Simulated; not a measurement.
# NiGe: magnetic states, part 2 of 2

This session on NiGe sets out to find which magnetic order is lowest.

DFT PBEsol, scalar-relativistic, plane waves, PAW for the base; runs at other levels say so in their headings and inputs. The steps go on from the part before. Steps at another level of theory say so in their titles or inputs.

### 6 Magnetic start with r2SCAN: large parallel starting moments

The input, input.yaml:

```yaml
crystal:
  lattice:
    - [2.9294239772, 0.0, 0.0]
    - [0.0, 2.9294239772, 0.0]
    - [0.0, 0.0, 2.9266998551]
  atoms:
    - { symbol: Ni, position: [0.0, 0.0, 0.0], spin: 2.5 }
    - { symbol: Ge, position: [0.5, 0.5, 0.5] }
basis:
  ecutwfc: 500
kpoints:
  mp_grid: { grid: [16, 16, 12] }
hamiltonian:
  xc: r2scan
scf:
  occupations: { method: gaussian, width: 0.1 }
  lower_state_search: "off"
output:
  forces: true
  stress: true
  eigenvalues: true
  populations: true
  write_density: true
  write_potential: true
  elf: true
  volumetric_format: npy
magnetization:
  spin_polarized: true
```

Started as:

```bash
$ dft run input.yaml --threads 1 --pin off --max-ram 2560MiB --backend cpu --events-out ev --progress --plain --runs-dir out
```

The log of the run:

```text
Warning: RAYON_NUM_THREADS=1 ignored (pool sized by the plan → 1); use --threads N
Engine: dft, aarch64-unknown-linux-gnu
Pseudopotentials: kind: paw
Pseudopotential: Ni, paw, valence charge 18, recommended cutoff 500 eV (meta_gga), Ni.paw
Pseudopotential: Ge, paw, valence charge 14, recommended cutoff 500 eV (meta_gga), Ge.paw
Functional definition: r2SCAN
  parameter k0 = 0.174
  parameter k1 = 0.065
  parameter a1 = 4.9479
  exchange = r2scan_x(k0 = k0, k1 = k1, a1 = a1)
  correlation = r2scan_c
Crystal: 2 atoms, lattice volume = 25.116 Å³
Basis set: ecut = 500 eV, 619 PW (Γ), exchange–correlation on 96×96×96 points (64 copies of the dense FFT grid, shifted against one another)
Bands: 22, of which v1, the nominal top of the filled ones, is band 16 counted from 1 (15 counted from 0)
Symmetry: 16 space group operations
Space group: P4/mmm (ITA 123), of the structure as read, at distance tolerance 2.9e-5 Å
Magnetic group: BNS 123.339 (UNI 999), of the structure as read, at distance tolerance 2.9e-5 Å
k-points: 315 of 3072
Non-local potential: Ni, projectors of the file, l = 0: 3, l = 1: 2, l = 2: 3, l = 3: 1
Non-local potential: Ge, projectors of the file, l = 0: 2, l = 1: 2, l = 2: 3, l = 3: 1
PAW form: soft (Blöchl's): semilocal exchange-correlation on the pseudo side does not see the compensation charge
PAW frozen core: Ni, regenerated for the run's functional (the file was generated under x = pbe(κ = 0.804, μ = 0.2195149727645171), c = pbe(β = 0.06672455060314922))
PAW frozen core: Ge, regenerated for the run's functional (the file was generated under x = pbe(κ = 0.804, μ = 0.2195149727645171), c = pbe(β = 0.06672455060314922))
PAW one-centre angular grid: Ni, 590 points (default); XC on 160 Gauss nodes
PAW one-centre angular grid: Ge, 590 points (default); XC on 160 Gauss nodes
Initial density: superposition of atomic densities (chi_scale 0.1, normalization cell)
Starting moments: Σ|m| = 2.5 μB on 1 of 2 sites
Initial wavefunctions: pseudopotential atomic-orbital guess
Functional: x = r2scan, c = r2scan; τ floored in thin density (d = 2e-4 eV/Å³)
SCF iter   1: F=-10144.353556 eV  HF=-10147.522601 eV  |F-HF|=3.17e0  |Δ(HF+E_count)|=         —  Δρ=2.43e-1 (↑8.97e-2 ↓2.43e-1)  dr2=5.19e0  dr2_τ=6.94e-2  dr2_m=6.21e0  M=0.487 μB ∫|m|=0.663 μB  β_m=0.30  ethr=3.10e-3  ⟨swp⟩=4.7  Hψ=55581  notcnv=0
preconditioner: auto → none  [metal: Δε(μ)=0.006 eV  Ē_g=21.054 eV  σ=0.100 eV  W_gap=0.04  n_scr=6 (ndim 8)  ℏωp=36.3 eV  f_vac=0.000  D(μ)=0.67/eV (n_scr^D=6)  sad-step TF]
SCF iter   2: F=-10147.819421 eV  HF=-10147.535538 eV  |F-HF|=2.84e-1  |Δ(HF+E_count)|=   1.29e-2  Δρ=1.13e-1 (↑1.04e-1 ↓1.13e-1)  dr2=2.70e-1  dr2_τ=1.08e-2  dr2_m=2.67e0  M=0.569 μB ∫|m|=0.729 μB  β_m=0.30  ethr=3.10e-3  ⟨swp⟩=3.0  Hψ=30888  notcnv=0  defer=864  κ⁻¹=1.0e0(r=1)
SCF iter   3: F=-10147.880937 eV  HF=-10147.726393 eV  |F-HF|=1.55e-1  |Δ(HF+E_count)|=   1.91e-1  Δρ=9.78e-2 (↑7.77e-2 ↓9.78e-2)  dr2=2.13e-1  dr2_τ=7.59e-3  dr2_m=1.75e0  M=0.457 μB ∫|m|=0.625 μB  β_m=0.30  ethr=8.43e-4  ⟨swp⟩=2.3  Hψ=24206  notcnv=0  defer=862  κ⁻¹=8.2e-3(r=2)
SCF iter   4: F=-10147.964762 eV  HF=-10147.829238 eV  |F-HF|=1.36e-1  |Δ(HF+E_count)|=   1.03e-1  Δρ=7.33e-2 (↑7.33e-2 ↓5.65e-2)  dr2=4.66e-2  dr2_τ=4.15e-3  dr2_m=9.68e-1  M=0.427 μB ∫|m|=0.596 μB  β_m=0.30  ethr=6.66e-4  ⟨swp⟩=2.4  Hψ=22204  notcnv=0  defer=861  κ⁻¹=1.7e-4(r=3)
SCF iter   5: F=-10148.024109 eV  HF=-10147.927573 eV  |F-HF|=9.65e-2  |Δ(HF+E_count)|=   9.83e-2  Δρ=6.00e-2 (↑5.16e-2 ↓6.00e-2)  dr2=1.60e-2  dr2_τ=3.24e-3  dr2_m=7.16e-1  M=0.339 μB ∫|m|=0.501 μB  β_m=0.30  ethr=1.46e-4  ⟨swp⟩=2.1  Hψ=26971  notcnv=0  defer=858  κ⁻¹=3.2e-5(r=4)
SCF iter   6: F=-10148.054390 eV  HF=-10147.988249 eV  |F-HF|=6.61e-2  |Δ(HF+E_count)|=   6.07e-2  Δρ=4.79e-2 (↑4.79e-2 ↓4.20e-2)  dr2=6.99e-3  dr2_τ=1.90e-3  dr2_m=4.65e-1  M=0.292 μB ∫|m|=0.446 μB  β_m=0.48  ethr=4.99e-5  ⟨swp⟩=1.6  Hψ=19261  notcnv=0  defer=858
Mixer restart at iter 6: flushing history
spin-set hold released at iteration 6 (site moments contracting): the magnetisation degrees of freedom join the quasi-Newton model from the next iteration; the mixer history was flushed
SCF iter   7: F=-10148.067480 eV  HF=-10148.024652 eV  |F-HF|=4.28e-2  |Δ(HF+E_count)|=   3.64e-2  Δρ=3.39e-2 (↑2.73e-2 ↓3.39e-2)  dr2=8.49e-3  dr2_τ=9.80e-4  dr2_m=2.16e-1  M=0.229 μB ∫|m|=0.381 μB  β_m=0.67  ethr=2.18e-5  ⟨swp⟩=2.0  Hψ=24300  notcnv=0  defer=854  κ⁻¹=1.0e0(r=1)
SCF iter   8: F=-10147.977858 eV  HF=-10148.033379 eV  |F-HF|=5.55e-2  |Δ(HF+E_count)|=   8.73e-3  Δρ=2.14e-2 (↑2.14e-2 ↓7.23e-3)  dr2=1.40e-1  dr2_τ=1.64e-4  dr2_m=1.20e-2  M=0.151 μB ∫|m|=0.285 μB  β_m=0.60  ethr=2.18e-5  ⟨swp⟩=2.1  Hψ=30426  notcnv=0  defer=853  κ⁻¹=2.3e-1(r=2)
SCF iter   9: F=-10148.104589 eV  HF=-10148.036280 eV  |F-HF|=6.83e-2  |Δ(HF+E_count)|=   2.90e-3  Δρ=2.76e-3 (↑2.76e-3 ↓2.12e-3)  dr2=6.33e-5  dr2_τ=3.36e-6  dr2_m=1.34e-3  M=0.107 μB ∫|m|=0.219 μB  β_m=0.49  ethr=2.18e-5  ⟨swp⟩=2.0  Hψ=32214  notcnv=0  defer=861  κ⁻¹=2.1e-4(r=3)
SCF iter  10: F=-10148.110602 eV  HF=-10148.079918 eV  |F-HF|=3.07e-2  |Δ(HF+E_count)|=   4.36e-2  Δρ=2.49e-3 (↑2.32e-3 ↓2.49e-3)  dr2=5.18e-5  dr2_τ=3.21e-6  dr2_m=1.31e-3  M=0.082 μB ∫|m|=0.164 μB  β_m=0.30  ethr=1.98e-7  ⟨swp⟩=3.1  Hψ=31409  notcnv=0  defer=853  κ⁻¹=6.1e-5(r=4)
SCF iter  11: F=-10148.115814 eV  HF=-10148.110327 eV  |F-HF|=5.49e-3  |Δ(HF+E_count)|=   3.04e-2  Δρ=1.27e-3 (↑1.27e-3 ↓1.24e-3)  dr2=1.95e-6  dr2_τ=2.85e-6  dr2_m=3.63e-4  M=0.039 μB ∫|m|=0.082 μB  β_m=0.30  ethr=1.62e-7  ⟨swp⟩=3.0  Hψ=33845  notcnv=0  defer=853  κ⁻¹=9.9e-6(r=5)
SCF iter  12: F=-10148.117080 eV  HF=-10148.116301 eV  |F-HF|=7.79e-4  |Δ(HF+E_count)|=   5.97e-3  Δρ=6.64e-4 (↑4.91e-4 ↓6.64e-4)  dr2=4.62e-6  dr2_τ=8.50e-7  dr2_m=7.53e-5  M=0.013 μB ∫|m|=0.034 μB  β_m=1.20  ethr=6.09e-9  ⟨swp⟩=3.1  Hψ=33509  notcnv=0  defer=854  κ⁻¹=5.5e-6(r=6)
SCF iter  13: F=-10148.117111 eV  HF=-10148.115711 eV  |F-HF|=1.40e-3  |Δ(HF+E_count)|=   5.89e-4  Δρ=1.67e-4 (↑1.67e-4 ↓1.63e-4)  dr2=6.18e-6  dr2_τ=2.84e-7  dr2_m=1.89e-6  M=-0.017 μB ∫|m|=0.028 μB  β_m=0.41  ethr=6.09e-9  ⟨swp⟩=3.3  Hψ=34617  notcnv=0  defer=854  κ⁻¹=3.1e-6(r=7)
SCF iter  14: F=-10148.117335 eV  HF=-10148.117298 eV  |F-HF|=3.75e-5  |Δ(HF+E_count)|=   1.59e-3  Δρ=1.54e-4 (↑1.54e-4 ↓7.94e-5)  dr2=2.47e-6  dr2_τ=3.33e-8  dr2_m=2.57e-6  M=0.001 μB ∫|m|=0.003 μB  β_m=0.30  ethr=6.09e-9  ⟨swp⟩=3.0  Hψ=35026  notcnv=0  defer=852  κ⁻¹=1.0e-6(r=8)
SCF iter  15: F=-10148.117340 eV  HF=-10148.117334 eV  |F-HF|=5.73e-6  |Δ(HF+E_count)|=   3.63e-5  Δρ=6.06e-5 (↑4.79e-5 ↓6.06e-5)  dr2=8.05e-7  dr2_τ=7.48e-9  dr2_m=3.88e-7  M=0.000 μB ∫|m|=0.001 μB  β_m=0.60  ethr=6.09e-9  ⟨swp⟩=2.0  Hψ=23964  notcnv=0  defer=843  κ⁻¹=2.1e-7(r=8)
SCF iter  16: F=-10148.117340 eV  HF=-10148.117335 eV  |F-HF|=5.70e-6  |Δ(HF+E_count)|=   5.19e-7  Δρ=4.84e-5 (↑4.84e-5 ↓2.35e-5)  dr2=2.28e-7  dr2_τ=3.87e-9  dr2_m=2.72e-7  M=-0.001 μB ∫|m|=0.001 μB  β_m=1.20  ethr=2.51e-9  ⟨swp⟩=2.0  Hψ=23147  notcnv=0  defer=843  κ⁻¹=1.0e-7(r=8)
SCF iter  17: F=-10148.117341 eV  HF=-10148.117341 eV  |F-HF|=1.55e-7  |Δ(HF+E_count)|=   6.17e-6  Δρ=2.92e-6 (↑1.72e-6 ↓2.92e-6)  dr2=4.70e-10  dr2_τ=1.99e-11  dr2_m=9.45e-10  M=0.000 μB ∫|m|=0.000 μB  β_m=1.20  ethr=3.13e-10  ⟨swp⟩=13.3  Hψ=114079  notcnv=0  κ⁻¹=4.6e-6(r=8)
iter 18 did not close the SCF: its close was put off for a magnetic moment that had not settled (scf_convergence_deferred on its scf_iter line)
SCF iter  18: F=-10148.117341 eV  HF=-10148.117341 eV  |F-HF|=6.64e-8  |Δ(HF+E_count)|=   1.20e-7  Δρ=2.04e-6 (↑1.32e-6 ↓2.04e-6)  dr2=2.95e-10  dr2_τ=5.53e-12  dr2_m=5.11e-10  M=0.000 μB ∫|m|=0.000 μB  β_m=1.20  ethr=1.47e-12  ⟨swp⟩=6.8  Hψ=68644  notcnv=0  κ⁻¹=2.2e-7(r=8)
iter 19 did not close the SCF: its close was put off for a magnetic moment that had not settled (scf_convergence_deferred on its scf_iter line)
SCF iter  19: F=-10148.117341 eV  HF=-10148.117341 eV  |F-HF|=1.43e-8  |Δ(HF+E_count)|=   7.29e-8  Δρ=9.53e-7 (↑8.11e-7 ↓9.53e-7)  dr2=4.41e-11  dr2_τ=1.27e-12  dr2_m=1.58e-10  M=0.000 μB ∫|m|=0.000 μB  β_m=1.20  ethr=1.00e-12  ⟨swp⟩=4.1  Hψ=77559  notcnv=0  κ⁻¹=1.4e-7(r=8)
SCF iter  20: F=-10148.117341 eV  HF=-10148.117341 eV  |F-HF|=2.23e-9  |Δ(HF+E_count)|=   1.61e-8  Δρ=4.20e-7 (↑2.10e-7 ↓4.20e-7)  dr2=1.01e-11  dr2_τ=2.30e-13  dr2_m=1.92e-11  M=0.000 μB ∫|m|=0.000 μB  ethr=1.00e-12  ⟨swp⟩=4.6  Hψ=71025  notcnv=0
WARN: the starting moments were not kept: the SCF closed with an absolute magnetisation of 2.7e-5 μB, where they sum to 2.5 μB in size (1 site). That is at most 0.1 of that sum. Measured as dr2_m measures the in/out step, that magnetisation stands 1.3e-9 eV from none, at or under the dr2_threshold of 1.0e-7 eV: it is no larger than a step whose dr2_m would equal this threshold. The system may hold no moment; this SCF shows only that its start led to no more than that. To try another start: raise the starting moments (crystal.atoms[].spin, magnetization.per_species, magnetization.initial_magnetization, or on a non-collinear deck that types none of these the spinor_matrix: blocks that start its atoms; where the total moment is fixed, keep their sum and leave initial_magnetization as it is; typed ones take the place of any that the run laid by itself, positive ones on a crystal's lanthanoids without a Hubbard term where scf.initial_density.shell_occupations: [] is typed) or, if the notice of its spin-set hold's release reads "site moments contracting" or "site moments show no strong build", lengthen the hold (scf.mixing.spin_hold: { on: { confirm: 4 } }). Each may lead to a state that holds a moment. A second SCF, from the converged charge density, with the starting moments and any scf.initial_density.shell_occupations laid on it anew, would have followed, and was not run: the deck does not ask for one (magnetization.retry_lost_moments is false, the default). To let it run, set magnetization.retry_lost_moments: true and run the deck again, where that key's refused combinations let it; where memory then withholds it, that run's warning says so.
SCF 1 converged in 20 iterations: F = -10148.117341 eV  dr2 = 1.01e-11
this state was not tested for a lower state beside it, because the mixer in use, unlike msr1, does not test its closes by its own steps (another_mixer; see scf.mixing.algorithm and scf.lower_state_search)
SCF converged after 20 iterations
Magnetization: 0.0000 μB (16.0000 up, 16.0000 down)
Absolute magnetization: 0.0000 μB (∫|ρ↑−ρ↓|, with the PAW one-centre terms)
Spin contamination: 0.0000 ħ² per cell (⟨S²⟩ above its minimum at these occupations)
Per-site moments (μB) at R_I (Å): [(2.097255397193845e-5, 1.0461698940949702), (-8.34162072227143e-7, 1.0461698940949702)]
Free energy (F): -10148.117341 eV
Harris-Foulkes:  -10148.117341 eV  (|F-HF|=2.23e-9)
Internal energy: -10148.112610 eV  (E = F + TS)
E sigma→0 (E₀):  -10148.114975 eV
Entropy (-TS):   -0.004731 eV (-2.365 meV/atom)
Fermi energy:    17.122377 eV
--- Per-component energies (eV) ---
  E_band       = -377.145260
  E_kinetic    = 398.050119
  E_local      = -5545.107479  (includes V_loc(G=0)·N_el)
  E_nonlocal   = 1067.827704
  E_hartree    = 2387.172634
  E_xc         = -148.477122
  E_vxc        = -186.079589  (∫ρ·V_xc dr)
  E_paw        = -3685.226105  (= ΣΔE_a)
  E_vpaw       = -898.847496  (= ΣTr[D̂ρ^β])
  E_aug_tail   = 0.000245  (compensation charges beyond the density's cutoff)
  E_vtau       = 12.666061  (kinetic-family band-sum trace: ∫τ·v_τ [+ j·A + Jᵃ·Aᵃ] dr)
  E_ewald      = -4620.966772
  E_core_change = -1.385834  (= ΣΔE_core)
  E_smearing   = -0.004731  (= −TS)
  E_closure    = 0.000000  (closes the sum)
  Σ components = -10148.117341   (vs F -10148.117341, Δ=0.00e0)
--- Forces (eV/Å), atoms counted from 1 ---
  atom   1  Ni    -0.00000000    -0.00000000     0.00000000
  atom   2  Ge     0.00000000     0.00000000     0.00000000
  max |Σ_I F_I| component: 2.15e-29 eV/Å
--- Stress (GPa, compression-positive) ---
        1.120399       0.000000       0.000000
        0.000000       1.120399       0.000000
        0.000000       0.000000       1.084451
  P = ⅓ Tr σ = 1.1084 GPa (11.084 kbar)
--- Band table (eV; the first three rows and the last of 630) ---
  k-point 0 ↑: bands = ["-90.0044", "-48.9487", "-48.9487", "-48.9451", "-8.7466", "-8.7455", "-8.6218", "-8.6218", "-8.6216", "2.5047", "13.6746", "13.6777", "15.3197", "15.3237", "15.3237", "19.7811", "19.7811", "19.8132", "25.9713", "25.9936", "26.0135", "39.4827"]
  k-point 1 ↑: bands = ["-90.0043", "-48.9486", "-48.9486", "-48.9465", "-8.7448", "-8.7387", "-8.6244", "-8.6244", "-8.6212", "2.6316", "13.6124", "13.6969", "15.2323", "15.2323", "15.3225", "18.8555", "20.0047", "20.0047", "26.0232", "26.0329", "27.3146", "37.3968"]
  k-point 2 ↑: bands = ["-90.0041", "-48.9502", "-48.9484", "-48.9484", "-8.7429", "-8.7172", "-8.6313", "-8.6313", "-8.6202", "3.0102", "13.2763", "13.7585", "15.0103", "15.0103", "15.3304", "17.2639", "20.6225", "20.6225", "26.1114", "26.2184", "30.0576", "34.8747"]
  k-point 314 ↓: bands = ["-90.0009", "-48.9647", "-48.9647", "-48.9614", "-8.7082", "-8.7082", "-8.7075", "-8.5527", "-8.5525", "11.6851", "11.6892", "11.6892", "13.1789", "15.7645", "15.7703", "19.3287", "19.3287", "19.3307", "19.5426", "19.5539", "19.5539", "24.1734"]
--- Löwdin populations: 2 sites ---
  site symbol       q [e]    m [muB]
     0     Ni     17.4760     0.0000
     1     Ge     14.3412    -0.0000
  spilling = 0.005712 (of n_electrons = 32.000000)
```

It took 2.1 min on 1 thread of Arm Neoverse V1, shared host; peak memory 0.62 GiB.

By site:

```
atom  Löwdin electrons
 Ni1             17.48
 Ge2             14.34
```

The Löwdin counts miss 0.18 of the 32 electrons, which the atomic orbitals do not span, so they are no charges.

Density in a lattice plane of the grid's cell (edges 2.93 and 2.93 Å, at 0.000 of the third edge), which holds Ni.

Values in e/Å³, 12 rows by 12 columns:
```
36.29 22.08  6.82  1.47  0.38  0.23  0.20  0.23  0.38  1.47  6.82 22.08
10.48  6.83  2.54  0.75  0.31  0.22  0.21  0.22  0.31  0.75  2.54  6.83
 2.00  1.47  0.76  0.39  0.26  0.22  0.21  0.22  0.26  0.39  0.76  1.47
 0.43  0.38  0.31  0.26  0.23  0.22  0.22  0.22  0.23  0.26  0.31  0.38
 0.24  0.23  0.23  0.22  0.22  0.22  0.21  0.22  0.22  0.22  0.23  0.23
 0.20  0.20  0.21  0.21  0.22  0.21  0.19  0.21  0.22  0.21  0.21  0.20
 0.24  0.23  0.23  0.22  0.22  0.22  0.21  0.22  0.22  0.22  0.23  0.23
 0.43  0.38  0.31  0.26  0.23  0.22  0.22  0.22  0.23  0.26  0.31  0.38
 2.00  1.47  0.76  0.39  0.26  0.22  0.21  0.22  0.26  0.39  0.76  1.47
10.48  6.83  2.54  0.75  0.31  0.22  0.21  0.22  0.31  0.75  2.54  6.83
36.29 22.08  6.82  1.47  0.38  0.23  0.20  0.23  0.38  1.47  6.82 22.08
60.94 36.25 10.45  1.99  0.43  0.24  0.20  0.24  0.43  1.99 10.45 36.25
```
Columns run along the first of these edges and rows up along the second, over one cell in 12 and 12 even steps from the bottom left corner. Atoms in the plane (fractional): Ni at (0.00, 0.00).

ELF in the same plane.

Ten even steps from '0' (0.16) to '9' (0.72):
```
876532100000100000123567
665421100001110000112456
443211000011111000011234
322110000112221100001122
111000001122222110000011
000000011222222211000000
000000112222222221100000
000011122222222222111000
001111222222222222211110
011112222222222222221111
001111222222222222211110
000011122222222222111000
000000112222222221100000
000000011222222211000000
111000001122222110000011
322110000112221100001122
443211000011111000011234
665421100001110000112456
876532100000100000123567
997542100000000000124579
```
Columns run along the first of these edges and rows up along the second, over one cell in 24 and 20 even steps from the bottom left corner. Atoms in the plane (fractional): Ni at (0.00, 0.00).

Both are smooth fields of the valence electrons: close to the nuclei they are not physical.

This run gives -5074.0575 eV/atom at zero smearing, pressure 1.11 GPa and no gap on the mesh. The moments have vanished. The log warns that the starting moments were lost; that the state wasn't tested for a lower one.

### 7 Which state is lowest with r2SCAN

All runs keep the base geometry. Energies are extrapolated to zero smearing. Site moments are spin moments in atom-centred spheres that scale with the neighbour distance.

```
                          start                    ends  energy above the lowest (meV/atom)  site moments (μB)  gap on the mesh (eV)  pressure (GPa)  CPU time
                        no spin  non-magnetic (imposed)                                0.00               none                 metal             1.1      23 s
large parallel starting moments            non-magnetic                                0.00     none over 0.05                 metal             1.1   2.1 min
```

### 8 What came out

This closing draws on all 2 parts.

```
                  quantity                                      value
            magnetic state  non-magnetic from all starts in the table
magnetic state with r2SCAN  non-magnetic from all starts in the table
```

**Reading.** No start in the table keeps a moment. All starts in the table with r2SCAN end without moments: as far as tried, the cell is non-magnetic at this level. A spin-polarised run here lost its starting moments, which speaks against magnetism, though one start doesn't rule it out.
